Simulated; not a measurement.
# GdPd2P2: the cost of one run

Computed with an electronic-structure code (DFT PBE, scalar-relativistic, plane waves, PAW, unless a step's input says otherwise).

### 1 The starting structure

Symmetry: I4/mmm, No. 139, tetragonal system. Conventional cell: a = 4.121 Å, b = 4.121 Å, c = 9.939 Å, α = 90.00°, β = 90.00°, γ = 90.00°. Around Gd (site symmetry 4/mmm) lie 8 P at 3.12 Å and 8 Pd at 3.23 Å. P (site symmetry 4mm) is surrounded by 1 P at 2.22 Å and 4 Pd at 2.48 Å and 4 Gd at 3.12 Å. Pd (site symmetry -4m2) is surrounded by 4 P at 2.48 Å.

As a file:

```cif
data_structure
_symmetry_space_group_name_H-M 'P 1'
_symmetry_Int_Tables_number 1
_cell_length_a 5.7612
_cell_length_b 5.7612
_cell_length_c 5.7612
_cell_angle_alpha 138.083
_cell_angle_beta 138.083
_cell_angle_gamma 60.777
_cell_volume 84.42
loop_
_atom_site_label
_atom_site_type_symbol
_atom_site_fract_x
_atom_site_fract_y
_atom_site_fract_z
_atom_site_occupancy
Gd1 Gd 0.00000 0.00000 0.00000 1
P1 P 0.38840 0.38840 0.00000 1
P2 P 0.61160 0.61160 0.00000 1
Pd1 Pd 0.25000 0.75000 0.50000 1
Pd2 Pd 0.75000 0.25000 0.50000 1
```

An earlier run at PBE left this cell at 16.884 Å³/atom and 0.00 GPa (14×14×14 mesh).

### 2 Ferromagnetic, larger cell

File input.yaml:

```yaml
crystal:
  lattice:
    - [4.1214985416, 0.0, 0.0]
    - [0.0, 4.1214985416, 0.0]
    - [0.0, 0.0, 9.9393800743]
  atoms:
    - { symbol: Gd, position: [0.0, 0.0, 0.0], spin: 7.0 }
    - { symbol: P, position: [0.0, 0.0, 0.3883965026] }
    - { symbol: P, position: [0.0, 0.0, 0.6116034974] }
    - { symbol: Pd, position: [0.5, 0.0, 0.25] }
    - { symbol: Pd, position: [0.0, 0.5, 0.25] }
    - { symbol: Gd, position: [0.5, 0.5, 0.5], spin: 7.0 }
    - { symbol: P, position: [0.5, 0.5, 0.8883965026] }
    - { symbol: P, position: [0.5, 0.5, 1.1116034974] }
    - { symbol: Pd, position: [1.0, 0.5, 0.75] }
    - { symbol: Pd, position: [0.5, 1.0, 0.75] }
basis:
  ecutwfc: 420
  ecutrho_ratio: 4
kpoints:
  mp_grid: { grid: [8, 8, 4] }
hamiltonian:
  xc: pbe
scf:
  occupations: { method: gaussian, width: 0.05 }
  lower_state_search: "off"
output:
  forces: true
  stress: true
  eigenvalues: true
  populations: true
magnetization:
  spin_polarized: true
```

The run is started by

```sh
dft run input.yaml --threads 4 --pin off --max-ram 10240MiB --backend cpu --events-out ev --progress --plain --runs-dir out
```

What time and memory should one allow on 4 threads of Arm Neoverse V2, shared host?

About 41 s, with a peak of 1.2 GiB.
